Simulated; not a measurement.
# AgW: a trial structure relaxed, part 2 of 2

Where does AgW go from the start given, CoSn type (P6/mmm, No. 191)?

DFT PBE, scalar-relativistic, plane waves, PAW.

## 4. Full relaxation

input.yaml reads:

```yaml
crystal:
  lattice:
    - [5.3594678677, 0.0, 0.0]
    - [-2.6797339339, 4.6414353242, 0.0]
    - [0.0, 0.0, 4.649224356]
  atoms:
    - { symbol: Ag, position: [0.5, 0.0, 0.0] }
    - { symbol: Ag, position: [0.5, 0.5, 0.0] }
    - { symbol: Ag, position: [0.0, 0.5, 0.0] }
    - { symbol: W, position: [0.0, 0.0, 0.0] }
    - { symbol: W, position: [0.3333333333, 0.6666666667, 0.5] }
    - { symbol: W, position: [0.6666666667, 0.3333333333, 0.5] }
basis:
  ecutwfc: 420
kpoints:
  mp_grid: { grid: [12, 12, 8] }
hamiltonian:
  xc: pbe
scf:
  occupations: { method: gaussian, width: 0.1 }
output:
  forces: true
  stress: true
  eigenvalues: true
relax:
  adjacent_minimum: "off"
  f_tol: 0.01
  max_steps: 80
  cell: { stress_tol: 0.05 }
```

The run is started by

```bash
$ dft run input.yaml --threads 1 --pin off --max-ram 2560MiB --backend cpu --events-out ev --progress --plain --runs-dir out
```

Output:

```text
Warning: RAYON_NUM_THREADS=1 ignored (pool sized by the plan → 1); use --threads N
Engine: dft, aarch64-unknown-linux-gnu
Pseudopotentials: kind: paw
Pseudopotential: Ag, paw, valence charge 19, recommended cutoff 420 eV (normal), Ag.paw
Pseudopotential: W, paw, valence charge 14, recommended cutoff 420 eV (normal), W.paw
Functional definition: PBE
  parameter kappa = 0.804
  parameter beta = 0.06672455060314922
  exchange = pbe_x(kappa = kappa, mu = beta*pi^2/3)
  correlation = pbe_c(beta = beta)
Crystal: 6 atoms, lattice volume = 115.652 Å³
Basis set: ecut = 420 eV, 2217 PW (Γ), exchange–correlation on 72×72×64 points (8 copies of the dense FFT grid, shifted against one another)
Bands: 60, of which v1, the nominal top of the filled ones, is band 50 counted from 1 (49 counted from 0)
Symmetry: 24 space group operations
Space group: P6/mmm (ITA 191), of the structure as read, at distance tolerance 4.9e-5 Å
k-points: 95 of 1152
Non-local potential: Ag, projectors of the file, l = 0: 3, l = 1: 2, l = 2: 2, l = 3: 1
Non-local potential: W, projectors of the file, l = 0: 3, l = 1: 2, l = 2: 2, l = 3: 1
PAW form: soft (Blöchl's): semilocal exchange-correlation on the pseudo side does not see the compensation charge
PAW one-centre angular grid: Ag, 590 points (default); XC on 64 Gauss nodes
PAW one-centre angular grid: W, 590 points (default); XC on 64 Gauss nodes
Initial density: superposition of atomic densities (neutral atoms: chi_scale 0, normalization atom), corrected by the library's trained network
Initial wavefunctions: pseudopotential atomic-orbital guess
Functional: x = pbe(κ = 0.804, μ = 0.2195149727645171), c = pbe(β = 0.06672455060314922)
SCF iter   1: F=—  HF=-53915.039589 eV  |F-HF|=—  |Δ(HF+E_count)|=         —  Δρ=1.80e-2  dr2=1.24e0  ethr=1.77e-3  ⟨swp⟩=5.5  Hψ=18266  notcnv=0
preconditioner: auto → Kerker (q_TF=auto, 2.659 Å⁻¹)  [metal: Δε(μ)=0.002 eV  Ē_g=6.031 eV  σ=0.100 eV  W_gap=0.01  n_scr=26 (ndim 8)  ℏωp=24.7 eV  f_vac=0.006  D(μ)=9.28/eV (n_scr^D=94)]
SCF iter   2: F=—  HF=-53914.983765 eV  |F-HF|=—  |Δ(HF+E_count)|=   5.58e-2  Δρ=8.83e-3  dr2=3.09e-1  ethr=1.25e-3  ⟨swp⟩=1.0  Hψ=6555  notcnv=0  defer=1
SCF iter   3: F=—  HF=-53914.966818 eV  |F-HF|=—  |Δ(HF+E_count)|=   1.69e-2  Δρ=8.56e-4  dr2=5.47e-4  ethr=3.12e-4  ⟨swp⟩=1.1  Hψ=5492  notcnv=0  defer=1
SCF iter   4: F=—  HF=-53914.966897 eV  |F-HF|=—  |Δ(HF+E_count)|=   7.88e-5  Δρ=3.23e-4  dr2=1.52e-4  ethr=5.52e-7  ⟨swp⟩=2.1  Hψ=8041  notcnv=0  defer=1
SCF iter   5: F=—  HF=-53914.966902 eV  |F-HF|=—  |Δ(HF+E_count)|=   4.82e-6  Δρ=9.46e-5  dr2=2.02e-5  ethr=1.53e-7  ⟨swp⟩=2.8  Hψ=8309  notcnv=0  defer=1
SCF iter   6: F=—  HF=-53914.966844 eV  |F-HF|=—  |Δ(HF+E_count)|=   5.81e-5  Δρ=3.41e-5  dr2=4.09e-6  ethr=2.04e-8  ⟨swp⟩=2.0  Hψ=6240  notcnv=0  defer=13
SCF iter   7: F=—  HF=-53914.966843 eV  |F-HF|=—  |Δ(HF+E_count)|=   2.68e-7  Δρ=1.08e-5  dr2=2.86e-7  ethr=4.13e-9  ⟨swp⟩=1.7  Hψ=5648  notcnv=0  defer=13
SCF iter   8: F=-53914.966843 eV  HF=-53914.966843 eV  |F-HF|=3.57e-9  |Δ(HF+E_count)|=   2.05e-9  Δρ=2.97e-6  dr2=1.56e-8  ethr=1.01e-10  ⟨swp⟩=9.7  Hψ=20454  notcnv=0
SCF 1 converged in 8 iterations: F = -53914.966843 eV  dr2 = 1.56e-8
relax step   1: F+E_penalty+E_count = -53914.96684342 eV  Δ(F+E_penalty+E_count) = +0.000e0 eV  max|allowed force component| = 2.236e-17 eV/Å  Δτ_max = 0.0000 Å  P = +0.119 GPa  Ω = 115.652 Å³  (8 SCF iters, dr2 threshold 1.00e-7 eV, accepted)
Crystal: 6 atoms, lattice volume = 115.859 Å³
Initial density: handed on by an earlier stage of this run
Initial wavefunctions: those handed on with the density
iter 1 solved again at ethr=1.12e-7 eV; its pass at ethr=3.10e-3 eV (dr2=1.11e-4 eV) is discarded
SCF iter   1: F=—  HF=-53914.966837 eV  |F-HF|=—  |Δ(HF+E_count)|=         —  Δρ=2.46e-4  dr2=1.30e-4  ethr=1.12e-7  ⟨swp⟩=2.0  Hψ=21449  notcnv=0
preconditioner: auto → Kerker (q_TF=auto, 2.658 Å⁻¹)  [metal: Δε(μ)=0.004 eV  Ē_g=6.006 eV  σ=0.100 eV  W_gap=0.02  n_scr=26 (ndim 8)  ℏωp=24.6 eV  f_vac=0.004  D(μ)=9.17/eV (n_scr^D=94)]
SCF iter   2: F=—  HF=-53914.966833 eV  |F-HF|=—  |Δ(HF+E_count)|=   3.94e-6  Δρ=1.08e-4  dr2=2.88e-5  ethr=1.12e-7  ⟨swp⟩=1.3  Hψ=5731  notcnv=0
SCF iter   3: F=—  HF=-53914.966748 eV  |F-HF|=—  |Δ(HF+E_count)|=   8.55e-5  Δρ=3.02e-5  dr2=2.38e-6  ethr=2.91e-8  ⟨swp⟩=1.4  Hψ=5929  notcnv=0
SCF iter   4: F=—  HF=-53914.966747 eV  |F-HF|=—  |Δ(HF+E_count)|=   4.39e-7  Δρ=8.05e-6  dr2=8.17e-8  ethr=2.41e-9  ⟨swp⟩=2.0  Hψ=7845  notcnv=0
iter 5 did not close the SCF: its close was put off for the readings that it lacked (scf_convergence_deferred on its scf_iter line)
SCF iter   5: F=-53914.966747 eV  HF=-53914.966747 eV  |F-HF|=3.35e-9  |Δ(HF+E_count)|=   1.79e-8  Δρ=1.83e-6  dr2=5.94e-9  ethr=8.25e-11  ⟨swp⟩=2.0  Hψ=8120  notcnv=0
SCF iter   6: F=-53914.966747 eV  HF=-53914.966747 eV  |F-HF|=1.09e-10  |Δ(HF+E_count)|=  6.77e-10  Δρ=4.04e-7  dr2=3.12e-10  ethr=6.00e-12  ⟨swp⟩=2.2  Hψ=15757  notcnv=0
SCF 2 converged in 6 iterations: F = -53914.966747 eV  dr2 = 3.12e-10
relax step   2: F+E_penalty+E_count = -53914.96674742 eV  Δ(F+E_penalty+E_count) = +9.600e-5 eV  max|allowed force component| = 4.549e-17 eV/Å  Δτ_max = 0.0000 Å  P = -0.166 GPa  Ω = 115.859 Å³  energy of the carried Pulay correction = -7.469e-5 eV  (6 SCF iters, dr2 threshold 5.57e-8 eV, rejected (line search))
Crystal: 6 atoms, lattice volume = 115.737 Å³
iter 1 solved again at ethr=4.40e-8 eV; its pass at ethr=3.10e-3 eV (dr2=4.35e-5 eV) is discarded
SCF iter   1: F=—  HF=-53914.966925 eV  |F-HF|=—  |Δ(HF+E_count)|=         —  Δρ=1.47e-4  dr2=4.98e-5  ethr=4.40e-8  ⟨swp⟩=2.0  Hψ=21452  notcnv=0
preconditioner: auto → Kerker (q_TF=auto, 2.658 Å⁻¹)  [metal: Δε(μ)=0.002 eV  Ē_g=6.008 eV  σ=0.100 eV  W_gap=0.01  n_scr=26 (ndim 8)  ℏωp=24.6 eV  f_vac=0.004  D(μ)=9.15/eV (n_scr^D=94)]
SCF iter   2: F=—  HF=-53914.966868 eV  |F-HF|=—  |Δ(HF+E_count)|=   5.63e-5  Δρ=6.43e-5  dr2=1.11e-5  ethr=4.40e-8  ⟨swp⟩=1.0  Hψ=5702  notcnv=0
SCF iter   3: F=—  HF=-53914.966855 eV  |F-HF|=—  |Δ(HF+E_count)|=   1.32e-5  Δρ=1.70e-5  dr2=7.41e-7  ethr=1.12e-8  ⟨swp⟩=1.4  Hψ=5778  notcnv=0
SCF iter   4: F=—  HF=-53914.966854 eV  |F-HF|=—  |Δ(HF+E_count)|=   7.04e-7  Δρ=4.48e-6  dr2=2.70e-8  ethr=7.48e-10  ⟨swp⟩=2.0  Hψ=7878  notcnv=0
SCF iter   5: F=—  HF=-53914.966854 eV  |F-HF|=—  |Δ(HF+E_count)|=   5.37e-9  Δρ=1.06e-6  dr2=1.92e-9  ethr=2.73e-11  ⟨swp⟩=2.0  Hψ=8118  notcnv=0
SCF iter   6: F=—  HF=-53914.966854 eV  |F-HF|=—  |Δ(HF+E_count)|=  1.24e-10  Δρ=2.32e-7  dr2=8.01e-11  ethr=1.94e-12  ⟨swp⟩=2.1  Hψ=7437  notcnv=0
SCF iter   7: F=-53914.966854 eV  HF=-53914.966854 eV  |F-HF|=1.46e-11  |Δ(HF+E_count)|=  1.46e-11  Δρ=7.24e-8  dr2=6.55e-12  ethr=1.00e-12  ⟨swp⟩=4.4  Hψ=18155  notcnv=0
SCF 3 converged in 7 iterations: F = -53914.966854 eV  dr2 = 6.55e-12
relax step   3: F+E_penalty+E_count = -53914.96685432 eV  Δ(F+E_penalty+E_count) = -1.089e-5 eV  max|allowed force component| = 3.855e-18 eV/Å  Δτ_max = 0.0000 Å  P = +0.001 GPa  Ω = 115.737 Å³  energy of the carried Pulay correction = -3.061e-5 eV  (7 SCF iters, accepted)
Initial wavefunctions: pseudopotential atomic-orbital guess (no wavefunctions were taken with the density)
iter 1 solved again at ethr=9.37e-8 eV; its pass at ethr=3.10e-3 eV (dr2=9.27e-5 eV) is discarded
SCF iter   1: F=—  HF=-53914.966951 eV  |F-HF|=—  |Δ(HF+E_count)|=         —  Δρ=2.25e-6  dr2=1.95e-9  ethr=9.37e-8  ⟨swp⟩=4.0  Hψ=32913  notcnv=0
eigensolver tolerance schedule: the retry pair's looser diagonalisation over-reported the residual by 47526.66 of it (diagonalisation noise at an unbounded share of the residual, at the tolerance the schedule requests for it); recorded, not acted on — ethr = c·dr2/N_el stays at c = 1.0e-1
preconditioner: auto → Kerker (q_TF=auto, 2.658 Å⁻¹)  [metal: Δε(μ)=0.003 eV  Ē_g=6.010 eV  σ=0.100 eV  W_gap=0.02  n_scr=26 (ndim 8)  ℏωp=24.6 eV  f_vac=0.004  D(μ)=9.15/eV (n_scr^D=94)]
SCF iter   2: F=—  HF=-53914.966886 eV  |F-HF|=—  |Δ(HF+E_count)|=   6.49e-5  Δρ=1.24e-6  dr2=4.13e-10  ethr=1.97e-12  ⟨swp⟩=4.0  Hψ=17057  notcnv=0
SCF iter   3: F=—  HF=-53914.966886 eV  |F-HF|=—  |Δ(HF+E_count)|=  5.09e-11  Δρ=6.26e-7  dr2=1.35e-10  ethr=1.00e-12  ⟨swp⟩=1.0  Hψ=5700  notcnv=0
iter 4 did not close the SCF: its close was put off for the readings that it lacked (scf_convergence_deferred on its scf_iter line)
SCF iter   4: F=-53914.966886 eV  HF=-53914.966886 eV  |F-HF|=7.28e-12  |Δ(HF+E_count)|=    0.00e0  Δρ=7.06e-8  dr2=5.79e-12  ethr=1.00e-12  ⟨swp⟩=1.0  Hψ=5700  notcnv=0
iter 5 did not close the SCF: its close was put off for the readings that it lacked (scf_convergence_deferred on its scf_iter line)
SCF iter   5: F=-53914.966886 eV  HF=-53914.966886 eV  |F-HF|=0.00e0  |Δ(HF+E_count)|=    0.00e0  Δρ=3.58e-8  dr2=2.61e-12  ethr=1.00e-12  ⟨swp⟩=1.0  Hψ=5700  notcnv=0
iter 6 did not close the SCF: its close was put off for the readings that it lacked (scf_convergence_deferred on its scf_iter line)
SCF iter   6: F=-53914.966886 eV  HF=-53914.966886 eV  |F-HF|=1.46e-11  |Δ(HF+E_count)|=  2.91e-11  Δρ=1.67e-8  dr2=4.70e-13  ethr=1.00e-12  ⟨swp⟩=1.0  Hψ=5700  notcnv=0
iter 7 did not close the SCF: its close was put off for the readings that it lacked (scf_convergence_deferred on its scf_iter line)
SCF iter   7: F=-53914.966886 eV  HF=-53914.966886 eV  |F-HF|=0.00e0  |Δ(HF+E_count)|=  4.37e-11  Δρ=7.98e-9  dr2=1.17e-13  ethr=1.00e-12  ⟨swp⟩=1.0  Hψ=5700  notcnv=0
SCF iter   8: F=-53914.966886 eV  HF=-53914.966886 eV  |F-HF|=0.00e0  |Δ(HF+E_count)|=  1.46e-11  Δρ=1.18e-9  dr2=1.90e-15  ethr=1.00e-12  ⟨swp⟩=1.2  Hψ=11813  notcnv=0
SCF 4 converged in 8 iterations: F = -53914.966886 eV  dr2 = 1.90e-15
relax step   4: F+E_penalty+E_count = -53914.96688621 eV  Δ(F+E_penalty+E_count) = -3.189e-5 eV  max|allowed force component| = 8.481e-18 eV/Å  Δτ_max = 0.0000 Å  P = +0.000 GPa  Ω = 115.737 Å³  stress off target by 1.55e-2 GPa  SCF on the basis re-selected at this cell (its energy is not comparable with the rows above)  (8 SCF iters)
basis re-selected at this cell: Δ(F+E_penalty+E_count) = -3.189e-5 eV, ΔP = -0.000 GPa vs the last step (what re-selecting the basis moved, of the pressure what is left beyond the Pulay correction that the steps carried, after the strain that the cell walked since its last selection, with what the two solves' SCF thresholds leave and, on support functions, any second-order correction that the steps lacked; it is no measure of the basis error at this ecutwfc). This SCF's stress stands 1.55e-2 GPa from its target on what of the cell is left free (relax.cell.stress_tol is 5.00e-2 GPa) and its largest allowed force component is 8.48e-18 eV/Å (relax.f_tol is 1.00e-2 eV/Å): within both
SCF converged after 8 iterations
Free energy (F): -53914.966886 eV
Harris-Foulkes:  -53914.966886 eV  (|F-HF|=0.00e0)
Internal energy: -53914.921134 eV  (E = F + TS)
E sigma→0 (E₀):  -53914.944010 eV
Entropy (-TS):   -0.045752 eV (-7.625 meV/atom)
Fermi energy:    16.300839 eV
--- Per-component energies (eV) ---
  E_band       = -1288.630236
  E_kinetic    = 2915.129457
  E_local      = -11443.671355  (includes V_loc(G=0)·N_el)
  E_nonlocal   = 236.842175
  E_hartree    = 5005.631077
  E_xc         = -1349.006293
  E_vxc        = -1413.058217  (∫ρ·V_xc dr)
  E_paw        = -37384.692515  (= ΣΔE_a)
  E_vpaw       = -1595.135214  (= ΣTr[D̂ρ^β])
  E_aug_tail   = 0.000763  (compensation charges beyond the density's cutoff)
  E_ewald      = -11895.154444
  E_smearing   = -0.045752  (= −TS)
  E_closure    = 0.000000  (closes the sum)
  Σ components = -53914.966886   (vs F -53914.966886, Δ=0.00e0)
--- Forces (eV/Å), atoms counted from 1 ---
  atom   1  Ag     0.00000000     0.00000000     0.00000000
  atom   2  Ag     0.00000000     0.00000000     0.00000000
  atom   3  Ag     0.00000000     0.00000000     0.00000000
  atom   4  W      0.00000000     0.00000000     0.00000000
  atom   5  W      0.00000000     0.00000000     0.00000000
  atom   6  W     -0.00000000     0.00000000    -0.00000000
  max |Σ_I F_I| component: 4.63e-18 eV/Å
--- Stress (GPa, compression-positive) ---
        0.008244       0.000000       0.000000
        0.000000       0.008244       0.000000
        0.000000       0.000000      -0.015461
  P = ⅓ Tr σ = 0.0003 GPa (0.003 kbar)
--- Band table (eV; the first three rows and the last of 95) ---
  k-point 0: bands = ["-76.4021", "-76.3771", "-76.3771", "-58.0946", "-57.7172", "-57.7006", "-39.9970", "-39.9406", "-39.9406", "-39.8250", "-39.8159", "-39.7953", "-39.7953", "-39.7389", "-39.7389", "-22.4633", "-22.1935", "-22.1935", "-22.0087", "-21.9809", "-21.8992", "-21.8992", "-21.7246", "-21.7246", "8.0121", "8.9915", "9.3914", "9.3914", "9.8334", "9.9790", "10.2648", "10.2648", "11.2613", "11.2613", "11.6136", "11.6136", "11.9834", "11.9834", "12.0464", "13.3827", "13.6940", "14.5077", "15.0875", "15.0875", "15.2613", "15.2613", "16.0549", "16.0549", "16.6836", "16.7680", "16.8506", "16.8506", "17.4277", "17.4277", "18.3398", "18.3398", "19.5498", "19.5498", "20.6177", "20.7616"]
  k-point 1: bands = ["-76.4021", "-76.3771", "-76.3771", "-58.0946", "-57.7173", "-57.7006", "-39.9972", "-39.9406", "-39.9406", "-39.8248", "-39.8159", "-39.7953", "-39.7953", "-39.7389", "-39.7389", "-22.4635", "-22.1935", "-22.1935", "-22.0104", "-21.9799", "-21.8987", "-21.8987", "-21.7248", "-21.7248", "8.1203", "9.0135", "9.3873", "9.3873", "9.8173", "9.8952", "10.2805", "10.2805", "11.2149", "11.2149", "11.6021", "11.6021", "11.9825", "11.9825", "12.0440", "13.3827", "14.0519", "14.3617", "15.1839", "15.1839", "15.3297", "15.3297", "16.0305", "16.0305", "16.2195", "16.7690", "16.8155", "16.8155", "17.5115", "17.5115", "18.0545", "18.0545", "19.7778", "19.7778", "20.6438", "20.9660"]
  k-point 2: bands = ["-76.4021", "-76.3771", "-76.3771", "-58.0946", "-57.7173", "-57.7006", "-39.9975", "-39.9406", "-39.9406", "-39.8242", "-39.8159", "-39.7954", "-39.7954", "-39.7389", "-39.7389", "-22.4638", "-22.1934", "-22.1934", "-22.0146", "-21.9777", "-21.8976", "-21.8976", "-21.7253", "-21.7253", "8.3906", "9.0650", "9.3757", "9.3757", "9.4955", "10.1220", "10.3140", "10.3140", "11.1030", "11.1030", "11.5915", "11.5915", "11.9971", "11.9971", "12.0383", "13.3827", "13.7051", "14.9462", "15.3913", "15.3913", "15.4899", "15.4899", "15.6586", "15.9594", "15.9594", "16.6221", "16.6221", "16.7304", "17.7245", "17.7245", "17.7743", "17.7743", "20.0571", "20.0571", "20.1987", "21.3615"]
  k-point 94: bands = ["-76.3896", "-76.3896", "-76.3771", "-58.0948", "-57.7090", "-57.7090", "-39.9120", "-39.9086", "-39.9086", "-39.8388", "-39.8388", "-39.8094", "-39.8094", "-39.7956", "-39.7656", "-22.4649", "-22.2041", "-22.2041", "-21.9969", "-21.9969", "-21.9135", "-21.8115", "-21.8115", "-21.7079", "9.9922", "9.9922", "10.1696", "10.3278", "10.3278", "10.6582", "10.7282", "10.7282", "10.8384", "11.1195", "11.1491", "11.1491", "11.2759", "11.2759", "11.8448", "12.4849", "12.4849", "13.0849", "13.6851", "13.6851", "15.0110", "16.0742", "16.0742", "16.2137", "16.2137", "16.6479", "16.8062", "17.2768", "17.2768", "17.5267", "17.9950", "18.0515", "18.0515", "18.6206", "18.6206", "18.9903"]
--- Relaxed structure (3 steps of the walk, 2 accepted, 1 SCFs on fresh bases) ---
  F+E_penalty+E_count = -53914.96688621 eV   max|allowed force component| = 8.481e-18 eV/Å   (the final SCF, on the basis selected at the relaxed cell)
  cell:  # Å, volume = 115.7366 Å³
    - [5.36142351006858, 2.887812189342791e-11, 1.9415294519777968e-31]
    - [-2.6807117550592987, 4.643128960152085, 3.12279677026971e-20]
    - [-6.126064647591332e-35, 3.128037296465414e-20, 4.649218369165319]
  atoms:
    - { symbol: Ag, position: [0.5, 4.0389678347315804e-28, 2.7369110631344083e-48] }
    - { symbol: Ag, position: [0.49999999999999994, 0.5, -3.76158192263132e-37] }
    - { symbol: Ag, position: [-5.551115123125783e-17, 0.49999999999999994, 3.76158192263132e-37] }
    - { symbol: W, position: [-1.7198236654230148e-35, -9.00483401710766e-36, 0.0] }
    - { symbol: W, position: [0.33333333333333326, 0.6666666666666667, 0.49999999999999994] }
    - { symbol: W, position: [0.6666666666666667, 0.33333333333333326, 0.49999999999999994] }
```

It took 2.3 min on 1 thread of Arm Neoverse V1, shared host; peak memory 0.69 GiB.

Step by step:

```csv
step,E - E(step 1) (eV/cell),largest force component (eV/Å),pressure (GPa),volume (Å³)
1,0.0000,0.0000,0.12,115.65
2,0.0001,0.0000,-0.17,115.86
3,0.0000,0.0000,0.00,115.74
4,0.0000,0.0000,0.00,115.74
```

Step 1 is the start. Step 4 repeats the geometry before it on a plane-wave basis chosen anew for that cell, so its energy need not be comparable with the rows above. Step 2 was tried and not accepted.

|  | before | after | change |
| --- | --- | --- | --- |
| a (Å) | 5.359 | 5.361 | 0.0 % |
| b (Å) | 5.359 | 5.361 | 0.0 % |
| c (Å) | 4.649 | 4.649 | 0.0 % |
| volume (Å³/atom) | 19.28 | 19.29 | +0.1 % |
| shortest distance (Å) | 2.680 | 2.681 | 0.0 % |
| space group (0.01 Å) | P6/mmm | P6/mmm | same |

Forces and stress were held to the start's 24 operations: a distortion of lower symmetry was not tested.

## 5. Results

The summary covers parts 1 to 2. Changes of volume or cell count from the first structure of part 1.

Formation energies count from the elements, computed with the same settings in runs not shown here.

| quantity | value |
| --- | --- |
| cell | a = 5.361 Å, b = 5.361 Å, c = 4.649 Å, α = 90.00°, β = 90.00°, γ = 120.00° |
| space group | P6/mmm (No. 191) |
| volume | 19.29 Å³/atom |
| gap on the mesh | none (metal) |
| formation energy from the elements | +1.864 eV/atom |

The space group stayed P6/mmm, and from the first guess the volume went from 16.97 to 19.29 Å³/atom. The formation energy of +1.86 eV/atom is positive, so the elements lie lower than this structure; another structure of the compound can lie lower. The runs treat W without spin-orbit coupling.
